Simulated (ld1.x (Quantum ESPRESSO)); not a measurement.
# Pseudopotential generation for Ba: TM, LDA (PZ), part 2 of 2

Task: generate the file, and judge it by its errors in other configurations, its logarithmic derivatives, its ghosts and its cutoff.

ld1.x (Quantum ESPRESSO) 7.5; LDA (PZ), scalar-relativistic. The steps go on from the part before.

## 3. Configuration tests

Input file Ba.test.in:

```
 &input
   title='Ba', zed=56., rel=1, dft='PZ', iswitch=2,
   config='[Xe] 5d0 6s0 6p0'
 /
 &test
   file_pseudo='Ba.UPF', nconf=10,
   configts(1)='5s2 5p6 5d0 6s0 6p0',
   configts(2)='5s2 5p6 5d0 6s2 6p0',
   configts(3)='5s2 5p6 5d0 6s1 6p0',
   configts(4)='5s2 5p6 5d0 6s1.5 6p0',
   configts(5)='5s2 5p6 5d0.5 6s1.5 6p0',
   configts(6)='5s2 5p6 5d1 6s0 6p0',
   configts(7)='5s2 5p6 5d0 6s0 6p2',
   configts(8)='5s2 5p6 5d1 6s1 6p0',
   configts(9)='5s2 5p6 5d0 6s1 6p0', lsdts(9)=1,
   configts(10)='5s2 5p6 5d0 6s1.5 6p0', lsdts(10)=1
 /
```

On the command line:

```bash
$ ld1.x < Ba.test.in > Ba.test.out
```

Ba.test.out, the pseudopotential blocks, each with the warnings that came before it:

```text
     Warning: n=3, l=1 expected 1 nodes, found 0
     ---------------------- Testing the pseudopotential ----------------------

     Ba
     scalar relativistic calculation

     atomic number is 56.00   valence charge is 10.00
     dft =PZ   lsd =0 sic =0 latt =0  beta=0.20 tr2=1.0E-14
     mesh =1251 r(mesh) =  99.44933 xmin = -7.00 dx = 0.01250

     n l     nl             e AE (Ry)        e PS (Ry)    De AE-PS (Ry)
     1 0     5S   1( 2.00)       -3.39729       -3.39729       -0.00000
     2 1     5P   1( 6.00)       -2.28386       -2.28386        0.00001
     3 2     5D   1( 0.00)       -0.95745       -0.95745       -0.00000
     2 0     6S   1( 0.00)       -0.90848       -0.94966        0.04119  !
     3 1     6P   1( 0.00)       -0.65221       -0.65221        0.00000

     eps = 2.4E-15  iter = 13

     Etot =  -16257.469048 Ry,   -8128.734524 Ha, -221194.134827 eV
     Etotps =   -50.053342 Ry,     -25.026671 Ha,    -681.010416 eV

     Ekin =      11.274088 Ry,       5.637044 Ha,     153.391781 eV
     Encl =     -86.140880 Ry,     -43.070440 Ha,   -1172.006382 eV
     Ehrt =      31.494905 Ry,      15.747453 Ha,     428.510014 eV
     Ecxc =      -6.324139 Ry,      -3.162070 Ha,     -86.044300 eV
     Epseu=      -0.357316 Ry,      -0.178658 Ha,      -4.861529 eV

     ---------------------- End of pseudopotential test ----------------------

     ---------------------- Testing the pseudopotential ----------------------

     Ba
     scalar relativistic calculation

     atomic number is 56.00   valence charge is 10.00
     dft =PZ   lsd =0 sic =0 latt =0  beta=0.20 tr2=1.0E-14
     mesh =1251 r(mesh) =  99.44933 xmin = -7.00 dx = 0.01250

     n l     nl             e AE (Ry)        e PS (Ry)    De AE-PS (Ry)
     1 0     5S   1( 2.00)       -2.48421       -2.44646       -0.03775  !
     2 1     5P   1( 6.00)       -1.38199       -1.34964       -0.03236  !
     3 2     5D   1( 0.00)       -0.15712       -0.13828       -0.01884  !
     2 0     6S   1( 2.00)       -0.24631       -0.25115        0.00484
     3 1     6P   1( 0.00)       -0.09414       -0.09414        0.00000

     eps = 2.0E-15  iter = 16

     Etot =  -16258.623962 Ry,   -8129.311981 Ha, -221209.848224 eV
     Etotps =   -51.244775 Ry,     -25.622388 Ha,    -697.220689 eV
     dEtot_ae =      -1.154913 Ry
     dEtot_ps =      -1.191433 Ry,   Delta E=       0.036520 Ry

     Ekin =      11.743235 Ry,       5.871618 Ha,     159.774852 eV
     Encl =     -95.564303 Ry,     -47.782152 Ha,   -1300.218587 eV
     Ehrt =      39.871762 Ry,      19.935881 Ha,     542.482953 eV
     Ecxc =      -6.924754 Ry,      -3.462377 Ha,     -94.216076 eV
     Epseu=      -0.370715 Ry,      -0.185357 Ha,      -5.043832 eV

     ---------------------- End of pseudopotential test ----------------------

     ---------------------- Testing the pseudopotential ----------------------

     Ba
     scalar relativistic calculation

     atomic number is 56.00   valence charge is 10.00
     dft =PZ   lsd =0 sic =0 latt =0  beta=0.20 tr2=1.0E-14
     mesh =1251 r(mesh) =  99.44933 xmin = -7.00 dx = 0.01250

     n l     nl             e AE (Ry)        e PS (Ry)    De AE-PS (Ry)
     1 0     5S   1( 2.00)       -2.90622       -2.88233       -0.02389  !
     2 1     5P   1( 6.00)       -1.80023       -1.78000       -0.02023  !
     3 2     5D   1( 0.00)       -0.53371       -0.52078       -0.01294  !
     2 0     6S   1( 1.00)       -0.57513       -0.59159        0.01646  !
     3 1     6P   1( 0.00)       -0.37643       -0.37643        0.00000

     eps = 2.6E-15  iter = 10

     Etot =  -16258.216570 Ry,   -8129.108285 Ha, -221204.305376 eV
     Etotps =   -50.827237 Ry,     -25.413618 Ha,    -691.539785 eV
     dEtot_ae =      -0.747522 Ry
     dEtot_ps =      -0.773894 Ry,   Delta E=       0.026373 Ry

     Ekin =      11.581715 Ry,       5.790858 Ha,     157.577261 eV
     Encl =     -91.232358 Ry,     -45.616179 Ha,   -1241.279471 eV
     Ehrt =      35.823704 Ry,      17.911852 Ha,     487.406327 eV
     Ecxc =      -6.634258 Ry,      -3.317129 Ha,     -90.263676 eV
     Epseu=      -0.366040 Ry,      -0.183020 Ha,      -4.980226 eV

     ---------------------- End of pseudopotential test ----------------------

     ---------------------- Testing the pseudopotential ----------------------

     Ba
     scalar relativistic calculation

     atomic number is 56.00   valence charge is 10.00
     dft =PZ   lsd =0 sic =0 latt =0  beta=0.20 tr2=1.0E-14
     mesh =1251 r(mesh) =  99.44933 xmin = -7.00 dx = 0.01250

     n l     nl             e AE (Ry)        e PS (Ry)    De AE-PS (Ry)
     1 0     5S   1( 2.00)       -2.68532       -2.65349       -0.03182  !
     2 1     5P   1( 6.00)       -1.58160       -1.55450       -0.02710  !
     3 2     5D   1( 0.00)       -0.33736       -0.32078       -0.01658  !
     2 0     6S   1( 1.50)       -0.40577       -0.41562        0.00985  !
     3 1     6P   1( 0.00)       -0.22997       -0.22997        0.00000

     eps = 5.4E-15  iter = 10

     Etot =  -16258.461450 Ry,   -8129.230725 Ha, -221207.637135 eV
     Etotps =   -51.078639 Ry,     -25.539320 Ha,    -694.960294 eV
     dEtot_ae =      -0.992401 Ry
     dEtot_ps =      -1.025297 Ry,   Delta E=       0.032896 Ry

     Ekin =      11.680128 Ry,       5.840064 Ha,     158.916231 eV
     Encl =     -93.504392 Ry,     -46.752196 Ha,   -1272.192068 eV
     Ehrt =      37.899205 Ry,      18.949602 Ha,     515.644949 eV
     Ecxc =      -6.784753 Ry,      -3.392376 Ha,     -92.311267 eV
     Epseu=      -0.368826 Ry,      -0.184413 Ha,      -5.018139 eV

     ---------------------- End of pseudopotential test ----------------------

     ---------------------- Testing the pseudopotential ----------------------

     Ba
     scalar relativistic calculation

     atomic number is 56.00   valence charge is 10.00
     dft =PZ   lsd =0 sic =0 latt =0  beta=0.20 tr2=1.0E-14
     mesh =1251 r(mesh) =  99.44933 xmin = -7.00 dx = 0.01250

     n l     nl             e AE (Ry)        e PS (Ry)    De AE-PS (Ry)
     1 0     5S   1( 2.00)       -2.43452       -2.40941       -0.02511  !
     2 1     5P   1( 6.00)       -1.33594       -1.31409       -0.02185  !
     3 2     5D   1( 0.50)       -0.13006       -0.11737       -0.01269  !
     2 0     6S   1( 1.50)       -0.22980       -0.23741        0.00760  !
     3 1     6P   1( 0.00)       -0.08530       -0.08530        0.00000

     eps = 7.3E-15  iter = 20

     Etot =  -16258.576691 Ry,   -8129.288346 Ha, -221209.205081 eV
     Etotps =   -51.186476 Ry,     -25.593238 Ha,    -696.427489 eV
     dEtot_ae =      -1.107643 Ry
     dEtot_ps =      -1.133134 Ry,   Delta E=       0.025491 Ry

     Ekin =      11.958868 Ry,       5.979434 Ha,     162.708685 eV
     Encl =     -96.034325 Ry,     -48.017163 Ha,   -1306.613557 eV
     Ehrt =      40.205153 Ry,      20.102577 Ha,     547.018974 eV
     Ecxc =      -6.978992 Ry,      -3.489496 Ha,     -94.954026 eV
     Epseu=      -0.337180 Ry,      -0.168590 Ha,      -4.587566 eV

     ---------------------- End of pseudopotential test ----------------------

     ---------------------- Testing the pseudopotential ----------------------

     Ba
     scalar relativistic calculation

     atomic number is 56.00   valence charge is 10.00
     dft =PZ   lsd =0 sic =0 latt =0  beta=0.20 tr2=1.0E-14
     mesh =1251 r(mesh) =  99.44933 xmin = -7.00 dx = 0.01250

     n l     nl             e AE (Ry)        e PS (Ry)    De AE-PS (Ry)
     1 0     5S   1( 2.00)       -2.77499       -2.77682        0.00184
     2 1     5P   1( 6.00)       -1.67817       -1.67900        0.00084
     3 2     5D   1( 1.00)       -0.44756       -0.44766        0.00010
     2 0     6S   1( 0.00)       -0.51163       -0.53544        0.02381  !
     3 1     6P   1( 0.00)       -0.32421       -0.32421        0.00000

     eps = 3.6E-16  iter =  9

     Etot =  -16258.163060 Ry,   -8129.081530 Ha, -221203.577341 eV
     Etotps =   -50.747353 Ry,     -25.373676 Ha,    -690.452909 eV
     dEtot_ae =      -0.694012 Ry
     dEtot_ps =      -0.694010 Ry,   Delta E=      -0.000002 Ry

     Ekin =      12.119820 Ry,       6.059910 Ha,     164.898552 eV
     Encl =     -92.538938 Ry,     -46.269469 Ha,   -1259.056397 eV
     Ehrt =      36.757197 Ry,      18.378598 Ha,     500.107141 eV
     Ecxc =      -6.804132 Ry,      -3.402066 Ha,     -92.574938 eV
     Epseu=      -0.281299 Ry,      -0.140649 Ha,      -3.827267 eV

     ---------------------- End of pseudopotential test ----------------------

     BEWARE! Errors in PS-KS equations
     Warning: n=1, l=0 expected 0 nodes, found 1
     Warning: n=2, l=1 expected 0 nodes, found 1
     ---------------------- Testing the pseudopotential ----------------------

     Ba
     scalar relativistic calculation

     atomic number is 56.00   valence charge is 10.00
     dft =PZ   lsd =0 sic =0 latt =0  beta=0.20 tr2=1.0E-14
     mesh =1251 r(mesh) =  99.44933 xmin = -7.00 dx = 0.01250

     n l     nl             e AE (Ry)        e PS (Ry)    De AE-PS (Ry)
     1 0     5S   1( 2.00)       -2.64763       -3.39729        0.74966  !
     2 1     5P   1( 6.00)       -1.54053       -2.28386        0.74334  !
     3 2     5D   1( 0.00)       -0.27466       -0.35705        0.08240  !
     2 0     6S   1( 0.00)       -0.32942       -0.40227        0.07285  !
     3 1     6P   1( 2.00)       -0.16019       -0.16019        0.00000

     eps = 7.2E-16  iter = 19

     Etot =  -16258.302982 Ry,   -8129.151491 Ha, -221205.481079 eV
     Etotps =   -50.373712 Ry,     -25.186856 Ha,    -685.369272 eV
     dEtot_ae =      -0.833934 Ry
     dEtot_ps =      -0.320370 Ry,   Delta E=      -0.513564 Ry

     Ekin =      10.953718 Ry,       5.476859 Ha,     149.032921 eV
     Encl =     -86.140880 Ry,     -43.070440 Ha,   -1172.006375 eV
     Ehrt =      31.494905 Ry,      15.747452 Ha,     428.510010 eV
     Ecxc =      -6.324139 Ry,      -3.162070 Ha,     -86.044299 eV
     Epseu=      -0.357316 Ry,      -0.178658 Ha,      -4.861528 eV

     ---------------------- End of pseudopotential test ----------------------

     ---------------------- Testing the pseudopotential ----------------------

     Ba
     scalar relativistic calculation

     atomic number is 56.00   valence charge is 10.00
     dft =PZ   lsd =0 sic =0 latt =0  beta=0.20 tr2=1.0E-14
     mesh =1251 r(mesh) =  99.44933 xmin = -7.00 dx = 0.01250

     n l     nl             e AE (Ry)        e PS (Ry)    De AE-PS (Ry)
     1 0     5S   1( 2.00)       -2.39306       -2.37891       -0.01415  !
     2 1     5P   1( 6.00)       -1.29748       -1.28476       -0.01271  !
     3 2     5D   1( 1.00)       -0.10825       -0.10082       -0.00744  !
     2 0     6S   1( 1.00)       -0.21610       -0.22634        0.01023  !
     3 1     6P   1( 0.00)       -0.07848       -0.07848        0.00000

     eps = 5.7E-15  iter = 15

     Etot =  -16258.524760 Ry,   -8129.262380 Ha, -221208.498522 eV
     Etotps =   -51.125021 Ry,     -25.562510 Ha,    -695.591342 eV
     dEtot_ae =      -1.055712 Ry
     dEtot_ps =      -1.071678 Ry,   Delta E=       0.015966 Ry

     Ekin =      12.150926 Ry,       6.075463 Ha,     165.321772 eV
     Encl =     -96.424797 Ry,     -48.212399 Ha,   -1311.926199 eV
     Ehrt =      40.482872 Ry,      20.241436 Ha,     550.797537 eV
     Ecxc =      -7.025918 Ry,      -3.512959 Ha,     -95.592481 eV
     Epseu=      -0.308104 Ry,      -0.154052 Ha,      -4.191971 eV

     ---------------------- End of pseudopotential test ----------------------

     ---------------------- Testing the pseudopotential ----------------------

     Ba
     scalar relativistic calculation

     atomic number is 56.00   valence charge is 10.00
     dft =PZ   lsd =1 sic =0 latt =0  beta=0.20 tr2=1.0E-14
     mesh =1251 r(mesh) =  99.44933 xmin = -7.00 dx = 0.01250

     n l     nl             e AE (Ry)        e PS (Ry)    De AE-PS (Ry)
     1 0     5S   1( 1.00)       -2.90652       -2.88563       -0.02089  !
     2 1     5P   1( 3.00)       -1.80206       -1.78308       -0.01898  !
     3 2     5D   1( 0.00)       -0.54475       -0.53238       -0.01237  !
     2 0     6S   1( 1.00)       -0.59228       -0.60887        0.01659  !
     3 1     6P   1( 0.00)       -0.39065       -0.39065        0.00000
     1 0     5S   2( 1.00)       -2.90200       -2.87507       -0.02693  !
     2 1     5P   2( 3.00)       -1.79434       -1.77290       -0.02144  !
     3 2     5D   2( 0.00)       -0.51445       -0.50112       -0.01333  !
     2 0     6S   2( 0.00)       -0.54344       -0.56114        0.01770  !
     3 1     6P   2( 0.00)       -0.34643       -0.34643        0.00000

     eps = 6.9E-16  iter = 12

     Etot =  -16258.227367 Ry,   -8129.113683 Ha, -221204.452278 eV
     Etotps =   -50.837980 Ry,     -25.418990 Ha,    -691.685956 eV
     dEtot_ae =      -0.758319 Ry
     dEtot_ps =      -0.784638 Ry,   Delta E=       0.026319 Ry

     Ekin =      11.588797 Ry,       5.794399 Ha,     157.673616 eV
     Encl =     -91.252378 Ry,     -45.626189 Ha,   -1241.551853 eV
     Ehrt =      35.839120 Ry,      17.919560 Ha,     487.616068 eV
     Ecxc =      -6.647409 Ry,      -3.323704 Ha,     -90.442604 eV
     Epseu=      -0.366110 Ry,      -0.183055 Ha,      -4.981184 eV

     ---------------------- End of pseudopotential test ----------------------

     ---------------------- Testing the pseudopotential ----------------------

     Ba
     scalar relativistic calculation

     atomic number is 56.00   valence charge is 10.00
     dft =PZ   lsd =1 sic =0 latt =0  beta=0.20 tr2=1.0E-14
     mesh =1251 r(mesh) =  99.44933 xmin = -7.00 dx = 0.01250

     n l     nl             e AE (Ry)        e PS (Ry)    De AE-PS (Ry)
     1 0     5S   1( 1.00)       -2.68584       -2.65529       -0.03055  !
     2 1     5P   1( 3.00)       -1.58276       -1.55618       -0.02658  !
     3 2     5D   1( 0.00)       -0.34264       -0.32630       -0.01635  !
     2 0     6S   1( 1.00)       -0.41334       -0.42328        0.00994  !
     3 1     6P   1( 0.00)       -0.23589       -0.23589        0.00000
     1 0     5S   2( 1.00)       -2.68386       -2.65072       -0.03315  !
     2 1     5P   2( 3.00)       -1.57949       -1.55185       -0.02765  !
     3 2     5D   2( 0.00)       -0.33084       -0.31402       -0.01682  !
     2 0     6S   2( 0.50)       -0.39667       -0.40645        0.00978  !
     3 1     6P   2( 0.00)       -0.22271       -0.22271        0.00000

     eps = 7.3E-15  iter = 13

     Etot =  -16258.463520 Ry,   -8129.231760 Ha, -221207.665302 eV
     Etotps =   -51.080729 Ry,     -25.540365 Ha,    -694.988730 eV
     dEtot_ae =      -0.994472 Ry
     dEtot_ps =      -1.027387 Ry,   Delta E=       0.032916 Ry

     Ekin =      11.681477 Ry,       5.840739 Ha,     158.934594 eV
     Encl =     -93.509243 Ry,     -46.754622 Ha,   -1272.258069 eV
     Ehrt =      37.903289 Ry,      18.951644 Ha,     515.700514 eV
     Ecxc =      -6.787404 Ry,      -3.393702 Ha,     -92.347335 eV
     Epseu=      -0.368848 Ry,      -0.184424 Ha,      -5.018434 eV

     ---------------------- End of pseudopotential test ----------------------
```

1 test gave no usable energy difference (5s2 5p6 5d0 6s0 6p2).

The tests as a table, with energies relative to 5s2 5p6 5d0 6s0 6p0. Spin-polarised rows fill open shells by Hund's rule and count from the unpolarised reference.

| valence configuration | charge | ΔE all-electron (eV) | error AE − PS (meV) |
| --- | --- | --- | --- |
| 5s2 5p6 5d0 6s2 6p0 | 0 | -15.713 | +497 |
| 5s2 5p6 5d0 6s1 6p0 | +1 | -10.171 | +359 |
| 5s2 5p6 5d0 6s1.5 6p0 | +0.5 | -13.502 | +448 |
| 5s2 5p6 5d0.5 6s1.5 6p0 | 0 | -15.070 | +347 |
| 5s2 5p6 5d1 6s0 6p0 | +1 | -9.443 | 0.0 |
| 5s2 5p6 5d1 6s1 6p0 | 0 | -14.364 | +217 |
| 5s2 5p6 5d0 6s1 6p0 (spin-polarised) | +1 | -10.317 | +358 |
| 5s2 5p6 5d0 6s1.5 6p0 (spin-polarised) | +0.5 | -13.530 | +448 |

## 4. Logarithmic derivatives

Taken from the files of the generation run. The phase is arctan(r·u′/u) with u = r·R, unwrapped, with energies in Ry. A pole is an energy at which the radial function vanishes at the test radius. The pseudo phase is shifted by a multiple of π to meet the all-electron one at the reference energy. Levels narrower than the energy grid can be missing from the poles. The last column is the largest difference on the grid between −1 and +1 Ry.

```tsv
channel	radius (bohr)	reference (Ry)	poles AE	poles PS	window around the reference with phases within 0.05 rad (Ry)	largest difference near zero (rad)
s	2.84	-3.40	-3.17, 3.29	-3.18, 1.82	below -1.3	0.826
p	2.84	-2.28	-1.82, 4.64	-1.83, 4.08	below 0.4	0.253
d	2.84	-0.96	0.30	0.28	below 2.3	0.006
```

Phases (rad) along the scan:

```
E (Ry)    s AE    s PS    p AE    p PS
 -5.00   1.342   1.341   1.364   1.364
 -4.48   1.296   1.294   1.339   1.339
 -3.96   1.155   1.151   1.300   1.300
 -3.44  -1.178  -1.178   1.226   1.226
 -2.92  -1.669  -1.672   0.994   0.993
 -2.40  -1.762  -1.770  -0.895  -0.896
 -1.88  -1.835  -1.851  -1.550  -1.551
 -1.36  -1.929  -1.973  -1.685  -1.686
 -0.84  -2.102  -2.251  -1.770  -1.774
 -0.32  -2.549  -3.220  -1.865  -1.875
  0.20  -3.624  -4.219  -2.023  -2.053
  0.72  -4.253  -4.507  -2.411  -2.542
  1.24  -4.471  -4.629  -3.483  -3.740
  1.76  -4.575  -4.705  -4.212  -4.314
  2.28  -4.637  -4.768  -4.450  -4.504
  2.80  -4.680  -4.841  -4.558  -4.596
  3.32  -4.714  -4.966  -4.621  -4.654
  3.84  -4.744  -5.420  -4.664  -4.696
  4.36  -4.773  -7.221  -4.697  -4.731
  4.88  -4.804  -7.629  -4.725  -4.764
```

## 5. Cutoff and ghost test in a Bessel basis

This step uses the generator's waves and projectors in a separate script. Basis: spherical Bessel functions vanishing at 20 bohr, q² up to the cutoff; potential fixed at the reference.

All-electron valence levels (Ry): 5s -3.3973, 6s -0.9085, 5d -0.9575, 5p -2.2839, 6p -0.6522. The lowest levels of each channel (Ry) by cutoff; the last column sums, over occupied levels, occupation times the distance from the level at 400 Ry. A positive value at high cutoff is not a bound level.

```
cutoff (Ry)     s #1     s #2     d #1     p #1     p #2     f #1  Σ f·Δε (mRy)
          8  -3.3660  -0.9395  -0.9498  -2.2383  -0.6466  -0.3110         336.2
         10  -3.3833  -0.9425  -0.9558  -2.2391  -0.6470  -0.3125         296.9
         15  -3.3944  -0.9481  -0.9574  -2.2637  -0.6504  -0.3136         126.7
         18  -3.3946  -0.9493  -0.9574  -2.2737  -0.6524  -0.3136          66.4
         25  -3.3964  -0.9495  -0.9574  -2.2822  -0.6546  -0.3136          11.6
         30  -3.3971  -0.9495  -0.9575  -2.2824  -0.6547  -0.3137           9.2
         40  -3.3972  -0.9496  -0.9575  -2.2832  -0.6548  -0.3137           4.4
         45  -3.3973  -0.9496  -0.9575  -2.2836  -0.6549  -0.3137           1.4
         50  -3.3973  -0.9496  -0.9575  -2.2838  -0.6549  -0.3137           0.5
         55  -3.3973  -0.9497  -0.9575  -2.2838  -0.6549  -0.3137           0.3
         60  -3.3973  -0.9497  -0.9575  -2.2838  -0.6549  -0.3137           0.3
        400  -3.3973  -0.9497  -0.9575  -2.2839  -0.6549  -0.3137           0.0
```

The sum stays within 10 mRy from 30 Ry and within 1 mRy from 50 Ry. The sum leaves out empty levels, which can need more. Ghost test: no level below the all-electron spectrum of its channel (s, d, p, f tested).

## 6. Summary of results

What follows sums up all 2 parts.

| quantity | value |
| --- | --- |
| cutoffs for 10 and 1 mRy, occupied levels | 30 Ry and 50 Ry |
| bound ghosts | none found |
| largest test error (AE − PS), unpolarised tests | +497 meV, for 5s2 5p6 5d0 6s2 6p0 (1 test unsolved) |
| largest phase difference near zero energy, channels read | 0.826 rad |

In words: The worst unpolarised test, 5s2 5p6 5d0 6s2 6p0, is off by 497 meV on 15.7 eV; by total energies transferability rates as poor. Of the tests 1 gave no usable energy difference, which is a warning in itself. The potential is soft on the atom at that tolerance: the looser tolerance needs 30 Ry. The slowest occupied level is 5p: taken alone it needs 40 Ry to come within 1 mRy, against 25 Ry for 5s. It is free of bound ghosts as far as tested. Near zero energy the largest phase difference among the channels read is 0.83 rad, in the s channel. In the s channel the atom's pole at 3.29 Ry sits lower, at 1.82 Ry, in the pseudo curve.

Cost: the run behind this took 1.7 s of wall time on one thread (processor not recorded).
